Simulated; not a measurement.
# CaScC2N2: a trial structure relaxed, part 3 of 3

The task: take a trial cell of CaScC2N2 to zero force and stress.

DFT PBE, scalar-relativistic, plane waves, PAW.

**7. Full relaxation**

The end of the coarse run is made exact in the group found at a tolerance of 0.06 Å and reduced to its primitive cell.

Contents of input.yaml:

```yaml
crystal:
  lattice:
    - [3.5626062295, 0.0, 0.0]
    - [-1.6751300205, 3.7003258707, 0.0]
    - [-1.7446866753, -0.8216622038, 5.8053957463]
  atoms:
    - { symbol: Ca, position: [0.0, 0.0, 0.0] }
    - { symbol: Sc, position: [0.0, 0.5, 0.5] }
    - { symbol: C, position: [0.4250402435, 0.6159014248, 0.2356958741] }
    - { symbol: C, position: [0.5749597565, 0.3840985752, 0.7643041259] }
    - { symbol: "N", position: [0.633714348, 0.9504695431, 0.3049937279] }
    - { symbol: "N", position: [0.366285652, 0.0495304569, 0.6950062721] }
basis:
  ecutwfc: 420
kpoints:
  mp_grid: { grid: [12, 10, 8] }
hamiltonian:
  xc: pbe
scf:
  occupations: { method: gaussian, width: 0.1 }
output:
  forces: true
  stress: true
  eigenvalues: true
relax:
  adjacent_minimum: "off"
  f_tol: 0.01
  max_steps: 80
  cell: { stress_tol: 0.05 }
```

The run is started by

```sh
> dft run input.yaml --threads 1 --pin off --max-ram 2560MiB --backend cpu --events-out ev --progress --plain --runs-dir out
```

Output:

```text
Warning: RAYON_NUM_THREADS=1 ignored (pool sized by the plan → 1); use --threads N
Engine: dft, x86_64-unknown-linux-gnu
Pseudopotentials: kind: paw
Pseudopotential: Ca, paw, valence charge 10, recommended cutoff 420 eV (normal), Ca.paw
Pseudopotential: Sc, paw, valence charge 11, recommended cutoff 420 eV (normal), Sc.paw
Pseudopotential: C, paw, valence charge 4, recommended cutoff 420 eV (normal), C.paw
Pseudopotential: N, paw, valence charge 5, recommended cutoff 420 eV (normal), N.paw
Functional definition: PBE
  parameter kappa = 0.804
  parameter beta = 0.06672455060314922
  exchange = pbe_x(kappa = kappa, mu = beta*pi^2/3)
  correlation = pbe_c(beta = beta)
Crystal: 6 atoms, lattice volume = 76.531 Å³
Basis set: ecut = 420 eV, 1477 PW (Γ), exchange–correlation on 48×60×90 points (8 copies of the dense FFT grid, shifted against one another)
Bands: 26, of which v1, the nominal top of the filled ones, is band 20 counted from 1 (19 counted from 0)
Symmetry: 2 space group operations
Space group: P-1 (ITA 2), of the structure as read, at distance tolerance 4.2e-5 Å
k-points: 484 of 960
Non-local potential: Ca, projectors of the file, l = 0: 3, l = 1: 2, l = 2: 2
Non-local potential: Sc, projectors of the file, l = 0: 3, l = 1: 2, l = 2: 3, l = 3: 1
Non-local potential: C, projectors of the file, l = 0: 2, l = 1: 2, l = 2: 1
Non-local potential: N, projectors of the file, l = 0: 2, l = 1: 2, l = 2: 1
PAW form: soft (Blöchl's): semilocal exchange-correlation on the pseudo side does not see the compensation charge
PAW one-centre angular grid: Ca, 110 points (default); XC on 64 Gauss nodes
PAW one-centre angular grid: Sc, 590 points (default); XC on 64 Gauss nodes
PAW one-centre angular grid: C, 110 points (default); XC on 64 Gauss nodes
PAW one-centre angular grid: N, 110 points (default); XC on 64 Gauss nodes
Initial density: superposition of atomic densities (neutral atoms: chi_scale 0, normalization atom), corrected by the library's trained network
Initial wavefunctions: pseudopotential atomic-orbital guess
Functional: x = pbe(κ = 0.804, μ = 0.2195149727645171), c = pbe(β = 0.06672455060314922)
SCF iter   1: F=—  HF=-5224.935737 eV  |F-HF|=—  |Δ(HF+E_count)|=         —  Δρ=8.90e-3  dr2=7.70e-2  ethr=1.77e-3  ⟨swp⟩=7.7  Hψ=67515  notcnv=0
preconditioner: auto → Kerker (q_TF=auto, 2.438 Å⁻¹)  [metal: Δε(μ)=0.003 eV  Ē_g=12.970 eV  σ=0.100 eV  W_gap=0.01  n_scr=18 (ndim 8)  ℏωp=22.9 eV  f_vac=0.000  D(μ)=1.91/eV (n_scr^D=14)]
SCF iter   2: F=—  HF=-5224.927077 eV  |F-HF|=—  |Δ(HF+E_count)|=   8.66e-3  Δρ=3.71e-3  dr2=8.86e-3  ethr=1.97e-4  ⟨swp⟩=2.4  Hψ=21001  notcnv=0  defer=1
SCF iter   3: F=—  HF=-5224.927443 eV  |F-HF|=—  |Δ(HF+E_count)|=   3.67e-4  Δρ=1.92e-3  dr2=3.45e-3  ethr=2.27e-5  ⟨swp⟩=1.3  Hψ=12648  notcnv=0  defer=1
SCF iter   4: F=—  HF=-5224.927258 eV  |F-HF|=—  |Δ(HF+E_count)|=   1.85e-4  Δρ=4.98e-4  dr2=2.18e-4  ethr=8.84e-6  ⟨swp⟩=2.1  Hψ=15913  notcnv=0  defer=1
SCF iter   5: F=—  HF=-5224.927273 eV  |F-HF|=—  |Δ(HF+E_count)|=   1.43e-5  Δρ=2.25e-4  dr2=4.91e-5  ethr=5.59e-7  ⟨swp⟩=2.0  Hψ=20410  notcnv=0  defer=1
SCF iter   6: F=—  HF=-5224.927274 eV  |F-HF|=—  |Δ(HF+E_count)|=   1.53e-6  Δρ=6.35e-5  dr2=3.76e-6  ethr=1.26e-7  ⟨swp⟩=2.6  Hψ=18713  notcnv=0  defer=1
SCF iter   7: F=—  HF=-5224.927276 eV  |F-HF|=—  |Δ(HF+E_count)|=   1.76e-6  Δρ=2.07e-5  dr2=3.81e-7  ethr=9.64e-9  ⟨swp⟩=2.0  Hψ=17850  notcnv=0  defer=1
SCF iter   8: F=-5224.927276 eV  HF=-5224.927276 eV  |F-HF|=1.18e-8  |Δ(HF+E_count)|=   2.00e-8  Δρ=4.97e-6  dr2=1.67e-8  ethr=2.56e-10  ⟨swp⟩=9.4  Hψ=53145  notcnv=0
SCF 1 converged in 8 iterations: F = -5224.927276 eV  dr2 = 1.67e-8
relax step   1: F+E_penalty+E_count = -5224.92727607 eV  Δ(F+E_penalty+E_count) = +0.000e0 eV  max|allowed force component| = 4.869e-2 eV/Å  Δτ_max = 0.0000 Å  P = -0.021 GPa  Ω = 76.531 Å³  (8 SCF iters, dr2 threshold 1.00e-7 eV, accepted)
Crystal: 6 atoms, lattice volume = 76.588 Å³
Basis set: ecut = 420 eV, 1475 PW (Γ), exchange–correlation on 48×60×90 points (8 copies of the dense FFT grid, shifted against one another)
Initial density: handed on by an earlier stage of this run
Initial wavefunctions: those handed on with the density
iter 1 solved again at ethr=1.51e-6 eV; its pass at ethr=3.10e-3 eV (dr2=5.89e-4 eV) is discarded
SCF iter   1: F=—  HF=-5224.928699 eV  |F-HF|=—  |Δ(HF+E_count)|=         —  Δρ=1.07e-3  dr2=5.90e-4  ethr=1.51e-6  ⟨swp⟩=2.1  Hψ=81979  notcnv=0
preconditioner: auto → Kerker (q_TF=auto, 2.438 Å⁻¹)  [metal: Δε(μ)=0.002 eV  Ē_g=12.956 eV  σ=0.100 eV  W_gap=0.01  n_scr=18 (ndim 8)  ℏωp=22.8 eV  f_vac=0.000  D(μ)=1.87/eV (n_scr^D=14)]
SCF iter   2: F=—  HF=-5224.928631 eV  |F-HF|=—  |Δ(HF+E_count)|=   6.78e-5  Δρ=5.63e-4  dr2=1.55e-4  ethr=1.51e-6  ⟨swp⟩=2.1  Hψ=18073  notcnv=0
SCF iter   3: F=—  HF=-5224.928617 eV  |F-HF|=—  |Δ(HF+E_count)|=   1.39e-5  Δρ=2.09e-4  dr2=3.84e-5  ethr=3.97e-7  ⟨swp⟩=2.6  Hψ=19288  notcnv=0
SCF iter   4: F=—  HF=-5224.928611 eV  |F-HF|=—  |Δ(HF+E_count)|=   5.83e-6  Δρ=5.61e-5  dr2=2.49e-6  ethr=9.84e-8  ⟨swp⟩=2.4  Hψ=17756  notcnv=0
SCF iter   5: F=-5224.928611 eV  HF=-5224.928611 eV  |F-HF|=3.58e-8  |Δ(HF+E_count)|=   2.15e-7  Δρ=1.16e-5  dr2=1.71e-7  ethr=1.54e-9  ⟨swp⟩=5.8  Hψ=54845  notcnv=0
SCF 2 converged in 5 iterations: F = -5224.928611 eV  dr2 = 1.71e-7
relax step   2: F+E_penalty+E_count = -5224.92861124 eV  Δ(F+E_penalty+E_count) = -1.335e-3 eV  max|allowed force component| = 3.873e-2 eV/Å  Δτ_max = 0.0047 Å  P = -0.036 GPa  Ω = 76.588 Å³  energy of the carried Pulay correction = -1.273e-4 eV  (5 SCF iters, dr2 threshold 6.00e-7 eV, accepted)
Crystal: 6 atoms, lattice volume = 76.558 Å³
Basis set: ecut = 420 eV, 1473 PW (Γ), exchange–correlation on 48×60×90 points (8 copies of the dense FFT grid, shifted against one another)
iter 1 solved again at ethr=1.97e-6 eV; its pass at ethr=3.10e-3 eV (dr2=7.69e-4 eV) is discarded
SCF iter   1: F=—  HF=-5224.929466 eV  |F-HF|=—  |Δ(HF+E_count)|=         —  Δρ=1.24e-3  dr2=6.46e-4  ethr=1.97e-6  ⟨swp⟩=2.0  Hψ=69966  notcnv=0
preconditioner: auto → Kerker (q_TF=auto, 2.438 Å⁻¹)  [metal: Δε(μ)=0.007 eV  Ē_g=12.963 eV  σ=0.100 eV  W_gap=0.04  n_scr=18 (ndim 8)  ℏωp=22.9 eV  f_vac=0.000  D(μ)=1.85/eV (n_scr^D=14)]
SCF iter   2: F=—  HF=-5224.929360 eV  |F-HF|=—  |Δ(HF+E_count)|=   1.05e-4  Δρ=6.32e-4  dr2=1.82e-4  ethr=1.66e-6  ⟨swp⟩=1.0  Hψ=12646  notcnv=0
SCF iter   3: F=—  HF=-5224.929329 eV  |F-HF|=—  |Δ(HF+E_count)|=   3.20e-5  Δρ=2.31e-4  dr2=4.49e-5  ethr=4.66e-7  ⟨swp⟩=2.0  Hψ=17089  notcnv=0
SCF iter   4: F=—  HF=-5224.929320 eV  |F-HF|=—  |Δ(HF+E_count)|=   8.23e-6  Δρ=6.83e-5  dr2=3.42e-6  ethr=1.15e-7  ⟨swp⟩=2.0  Hψ=17388  notcnv=0
SCF iter   5: F=—  HF=-5224.929321 eV  |F-HF|=—  |Δ(HF+E_count)|=   3.54e-7  Δρ=2.60e-5  dr2=5.38e-7  ethr=8.78e-9  ⟨swp⟩=2.7  Hψ=18500  notcnv=0
SCF iter   6: F=-5224.929321 eV  HF=-5224.929321 eV  |F-HF|=1.06e-8  |Δ(HF+E_count)|=   2.37e-8  Δρ=1.00e-5  dr2=5.63e-8  ethr=2.40e-10  ⟨swp⟩=5.5  Hψ=53557  notcnv=0
SCF 3 converged in 6 iterations: F = -5224.929321 eV  dr2 = 5.63e-8
relax step   3: F+E_penalty+E_count = -5224.92932059 eV  Δ(F+E_penalty+E_count) = -7.094e-4 eV  max|allowed force component| = 1.455e-2 eV/Å  Δτ_max = 0.0072 Å  P = -0.021 GPa  Ω = 76.558 Å³  energy of the carried Pulay correction = -5.994e-5 eV  (6 SCF iters, dr2 threshold 9.38e-8 eV, accepted)
[... 11 lines left out ...]
relax step   4: F+E_penalty+E_count = -5224.92992862 eV  Δ(F+E_penalty+E_count) = -6.080e-4 eV  max|allowed force component| = 9.355e-3 eV/Å  Δτ_max = 0.0069 Å  P = +0.011 GPa  Ω = 76.469 Å³  energy of the carried Pulay correction = +1.405e-4 eV  (7 SCF iters, dr2 threshold 4.13e-8 eV, accepted)
[... 11 lines left out ...]
relax step   5: F+E_penalty+E_count = -5224.93009474 eV  Δ(F+E_penalty+E_count) = -1.661e-4 eV  max|allowed force component| = 5.184e-2 eV/Å  Δτ_max = 0.0061 Å  P = +0.198 GPa  Ω = 76.399 Å³  energy of the carried Pulay correction = +2.990e-4 eV  (7 SCF iters, dr2 threshold 5.11e-8 eV, accepted)
[... 10 lines left out ...]
relax step   6: F+E_penalty+E_count = -5224.93005428 eV  Δ(F+E_penalty+E_count) = +4.047e-5 eV  max|allowed force component| = 1.429e-2 eV/Å  Δτ_max = 0.0023 Å  P = -0.041 GPa  Ω = 76.494 Å³  energy of the carried Pulay correction = +8.393e-5 eV  (5 SCF iters, dr2 threshold 6.00e-7 eV, accepted)
[... 8 lines left out ...]
relax step   7: F+E_penalty+E_count = -5224.93013152 eV  Δ(F+E_penalty+E_count) = -7.724e-5 eV  max|allowed force component| = 9.157e-4 eV/Å  Δτ_max = 0.0015 Å  P = -0.003 GPa  Ω = 76.469 Å³  energy of the carried Pulay correction = +1.408e-4 eV  (5 SCF iters, dr2 threshold 1.28e-8 eV, accepted)
[... 10 lines left out ...]
relax step   8: F+E_penalty+E_count = -5224.93038800 eV  Δ(F+E_penalty+E_count) = -2.565e-4 eV  max|allowed force component| = 9.435e-4 eV/Å  Δτ_max = 0.0000 Å  P = +0.001 GPa  Ω = 76.469 Å³  stress off target by 6.96e-2 GPa  SCF on the basis re-selected at this cell (its energy is not comparable with the rows above)  (6 SCF iters)
[... 13 lines left out ...]
relax step   9: F+E_penalty+E_count = -5224.93046689 eV  Δ(F+E_penalty+E_count) = -7.889e-5 eV  max|allowed force component| = 8.077e-3 eV/Å  Δτ_max = 0.0034 Å  P = -0.004 GPa  Ω = 76.457 Å³  energy of the carried Pulay correction = +2.220e-5 eV  (7 SCF iters, dr2 threshold 1.21e-8 eV, accepted)
iter 1 solved again at ethr=1.33e-6 eV; its pass at ethr=3.10e-3 eV (dr2=5.17e-4 eV) is discarded
SCF iter   1: F=—  HF=-5224.930441 eV  |F-HF|=—  |Δ(HF+E_count)|=         —  Δρ=1.41e-5  dr2=1.59e-8  ethr=1.33e-6  ⟨swp⟩=2.7  Hψ=89039  notcnv=0
eigensolver tolerance schedule: the retry pair's looser diagonalisation over-reported the residual by 32604.84 of it (diagonalisation noise at an unbounded share of the residual, at the tolerance the schedule requests for it); recorded, not acted on — ethr = c·dr2/N_el stays at c = 1.0e-1
preconditioner: auto → Kerker (q_TF=auto, 2.439 Å⁻¹)  [metal: Δε(μ)=0.004 eV  Ē_g=12.965 eV  σ=0.100 eV  W_gap=0.02  n_scr=18 (ndim 8)  ℏωp=22.9 eV  f_vac=0.000  D(μ)=1.85/eV (n_scr^D=14)]
SCF iter   2: F=—  HF=-5224.930444 eV  |F-HF|=—  |Δ(HF+E_count)|=   3.07e-6  Δρ=7.53e-6  dr2=5.46e-9  ethr=4.07e-11  ⟨swp⟩=4.0  Hψ=34403  notcnv=0
SCF iter   3: F=—  HF=-5224.930444 eV  |F-HF|=—  |Δ(HF+E_count)|=   3.89e-8  Δρ=3.00e-6  dr2=9.37e-10  ethr=1.40e-11  ⟨swp⟩=2.0  Hψ=18113  notcnv=0
SCF iter   4: F=—  HF=-5224.930445 eV  |F-HF|=—  |Δ(HF+E_count)|=   7.03e-9  Δρ=4.67e-7  dr2=1.51e-10  ethr=2.40e-12  ⟨swp⟩=2.0  Hψ=18186  notcnv=0
SCF iter   5: F=-5224.930445 eV  HF=-5224.930445 eV  |F-HF|=0.00e0  |Δ(HF+E_count)|=  1.27e-11  Δρ=2.17e-7  dr2=3.33e-11  ethr=1.00e-12  ⟨swp⟩=4.9  Hψ=46843  notcnv=0
SCF 10 converged in 5 iterations: F = -5224.930445 eV  dr2 = 3.33e-11
relax step  10: F+E_penalty+E_count = -5224.93044450 eV  Δ(F+E_penalty+E_count) = +2.239e-5 eV  max|allowed force component| = 8.060e-3 eV/Å  Δτ_max = 0.0000 Å  P = -0.004 GPa  Ω = 76.457 Å³  stress off target by 2.37e-2 GPa  SCF on the basis re-selected at this cell (its energy is not comparable with the rows above)  (5 SCF iters)
basis re-selected at this cell: Δ(F+E_penalty+E_count) = +2.239e-5 eV, ΔP = -0.000 GPa vs the last step (what re-selecting the basis moved, of the pressure what is left beyond the Pulay correction that the steps carried, after the strain that the cell walked since its last selection, with what the two solves' SCF thresholds leave and, on support functions, any second-order correction that the steps lacked; it is no measure of the basis error at this ecutwfc). This SCF's stress stands 2.37e-2 GPa from its target on what of the cell is left free (relax.cell.stress_tol is 5.00e-2 GPa) and its largest allowed force component is 8.06e-3 eV/Å (relax.f_tol is 1.00e-2 eV/Å): within both
SCF converged after 5 iterations
Free energy (F): -5224.930445 eV
Harris-Foulkes:  -5224.930445 eV  (|F-HF|=0.00e0)
Internal energy: -5224.921201 eV  (E = F + TS)
E sigma→0 (E₀):  -5224.925823 eV
Entropy (-TS):   -0.009244 eV (-1.541 meV/atom)
Fermi energy:    9.930299 eV
--- Per-component energies (eV) ---
  E_band       = -283.520817
  E_kinetic    = 976.596170
  E_local      = -2099.243005  (includes V_loc(G=0)·N_el)
  E_nonlocal   = 294.176372
  E_hartree    = 673.666269
  E_xc         = -457.517078
  E_vxc        = -571.525938  (∫ρ·V_xc dr)
  E_paw        = -2265.865972  (= ΣΔE_a)
  E_vpaw       = -230.857179  (= ΣTr[D̂ρ^β])
  E_aug_tail   = 0.000203  (compensation charges beyond the density's cutoff)
  E_ewald      = -2346.734160
  E_smearing   = -0.009244  (= −TS)
  E_closure    = -0.000000  (closes the sum)
  Σ components = -5224.930445   (vs F -5224.930445, Δ=0.00e0)
--- Forces (eV/Å), atoms counted from 1 ---
  atom   1  Ca     0.00000000     0.00000000     0.00000000
  atom   2  Sc     0.00000000     0.00000000     0.00000000
  atom   3  C     -0.00006357     0.00806005     0.00318479
  atom   4  C      0.00006357    -0.00806005    -0.00318479
  atom   5  N      0.00079107    -0.00612153    -0.00375056
  atom   6  N     -0.00079107     0.00612153     0.00375056
  max |Σ_I F_I| component: 0.00e0 eV/Å
--- Stress (GPa, compression-positive) ---
        0.008232      -0.016030      -0.002551
       -0.016030      -0.015286      -0.001405
       -0.002551      -0.001405      -0.005419
  P = ⅓ Tr σ = -0.0042 GPa (-0.042 kbar)
--- Band table (eV; the first three rows and the last of 484) ---
  k-point 0: bands = ["-40.0891", "-30.8250", "-18.8524", "-18.6916", "-18.6887", "-12.1584", "-11.8642", "-11.7573", "-9.7207", "-8.9805", "0.6722", "2.1894", "2.6130", "2.9849", "3.7428", "4.6813", "4.8727", "5.0661", "8.5077", "9.0710", "11.1435", "11.7622", "11.8060", "12.0918", "12.3270", "13.0063"]
  k-point 1: bands = ["-40.0891", "-30.8250", "-18.8524", "-18.6915", "-18.6886", "-12.1639", "-11.8642", "-11.7575", "-9.6900", "-9.0069", "0.6993", "2.1404", "2.6466", "3.0027", "3.7719", "4.6502", "4.8304", "5.0229", "8.6125", "9.1181", "11.1243", "11.5676", "11.7865", "11.9494", "12.3765", "12.9959"]
  k-point 2: bands = ["-40.0891", "-30.8250", "-18.8523", "-18.6912", "-18.6886", "-12.1770", "-11.8643", "-11.7580", "-9.6043", "-9.0825", "0.7705", "2.0233", "2.7378", "3.0327", "3.8530", "4.5759", "4.7180", "4.9170", "8.9042", "9.2502", "11.0179", "11.1700", "11.4120", "12.0882", "12.4881", "12.8484"]
  k-point 483: bands = ["-40.0797", "-30.8012", "-18.8582", "-18.8145", "-18.6788", "-12.2654", "-11.9625", "-11.7793", "-9.3915", "-9.0595", "0.5740", "1.5823", "2.8472", "2.9253", "3.8833", "4.4147", "4.5296", "5.1040", "7.5501", "10.7849", "11.2068", "11.3048", "11.8098", "12.3022", "12.8301", "13.5641"]
--- Relaxed structure (8 steps of the walk, 8 accepted, 2 SCFs on fresh bases) ---
  F+E_penalty+E_count = -5224.93044450 eV   max|allowed force component| = 8.060e-3 eV/Å   (the final SCF, on the basis selected at the relaxed cell)
  cell:  # Å, volume = 76.4571 Å³
    - [3.5452394224048853, -0.044698542851788536, -0.017191406324157946]
    - [-1.713390638090324, 3.7079870007559346, 0.01375627311547075]
    - [-1.7538867313483442, -0.7879064610869313, 5.85751864159794]
  atoms:
    - { symbol: Ca, position: [0.0, 0.0, 0.0] }
    - { symbol: Sc, position: [5.551115123125783e-17, 0.5, 0.49999999999999994] }
    - { symbol: C, position: [0.4246576907959196, 0.6141258975472567, 0.23526349934863] }
    - { symbol: C, position: [0.5753423092040802, 0.3858741024527431, 0.7647365006513697] }
    - { symbol: N, position: [0.6284166664464448, 0.948944402262727, 0.3064792672758266] }
    - { symbol: N, position: [0.371583333553555, 0.05105559773727271, 0.6935207327241731] }
```

Run time: 4.2 min. Hardware: 1 thread of Intel Xeon 6975P-C (Granite Rapids), shared host; peak memory 1 GiB.

The steps of the relaxation:

| step | energy from step 1 (eV/cell) | largest force component (eV/Å) | pressure (GPa) | volume (Å³) |
| --- | --- | --- | --- | --- |
| 1 | 0.0000 | 0.0487 | -0.02 | 76.53 |
| 2 | -0.0013 | 0.0387 | -0.04 | 76.59 |
| 3 | -0.0020 | 0.0146 | -0.02 | 76.56 |
| 4 | -0.0027 | 0.0094 | 0.01 | 76.47 |
| 5 | -0.0028 | 0.0518 | 0.20 | 76.40 |
| 6 | -0.0028 | 0.0143 | -0.04 | 76.49 |
| 7 | -0.0029 | 0.0009 | 0.00 | 76.47 |
| 8 | -0.0031 | 0.0009 | 0.00 | 76.47 |
| 9 | -0.0032 | 0.0081 | 0.00 | 76.46 |
| 10 | -0.0032 | 0.0081 | 0.00 | 76.46 |

Step 1 is the start. Steps 8, 10 each repeat the geometry before them on a plane-wave basis chosen anew, so the energy can jump there without any move.

|  | before | after | change |
| --- | --- | --- | --- |
| a (Å) | 3.563 | 3.546 | -0.5 % |
| b (Å) | 4.062 | 4.085 | +0.6 % |
| c (Å) | 6.117 | 6.165 | +0.8 % |
| α (°) | 90.27 | 89.63 | -0.7 % |
| β (°) | 106.57 | 106.71 | +0.1 % |
| γ (°) | 114.36 | 115.52 | +1.0 % |
| volume (Å³/atom) | 12.76 | 12.74 | -0.1 % |
| shortest distance (Å) | 1.249 | 1.249 | 0.0 % |
| space group (0.01 Å) | P-1 | P-1 | same |

The run keeps the 2 symmetry operations of the start, so it could not have lowered the symmetry.

**8. Outcome**

This closing draws on all 3 parts. Changes of volume or cell count from the first structure of part 1.

| quantity | value |
| --- | --- |
| symmetry at the end (tolerance 0.05 Å) | space group C2/m (No. 12) |
| conventional cell | a = 7.372 Å, b = 3.546 Å, c = 6.523 Å, α = 90.00°, β = 116.25°, γ = 90.00° |
| volume | 12.74 Å³/atom |
| energy over the elements (uncorrected; H, N, O, F and Cl as molecules) | -0.39 eV/atom |
| gap on the mesh | none (metal) |

The symmetry goes from space group P-1 (No. 2) to space group C2/m (No. 12) (read at 0.05 Å; 0.001 Å gives P-1 (No. 2)), and the volume per atom shrinks by 50.6 % from the first guess. It lies below the elements, which doesn't yet make it stable: competing phases were not computed in this session. No finished test with a distortion of lower symmetry is shown, so the end may be a saddle point. Some metallic runs here have no spin polarisation while others do; where cell and settings agree, the difference is what magnetism gains. Other magnetic orders were not searched.
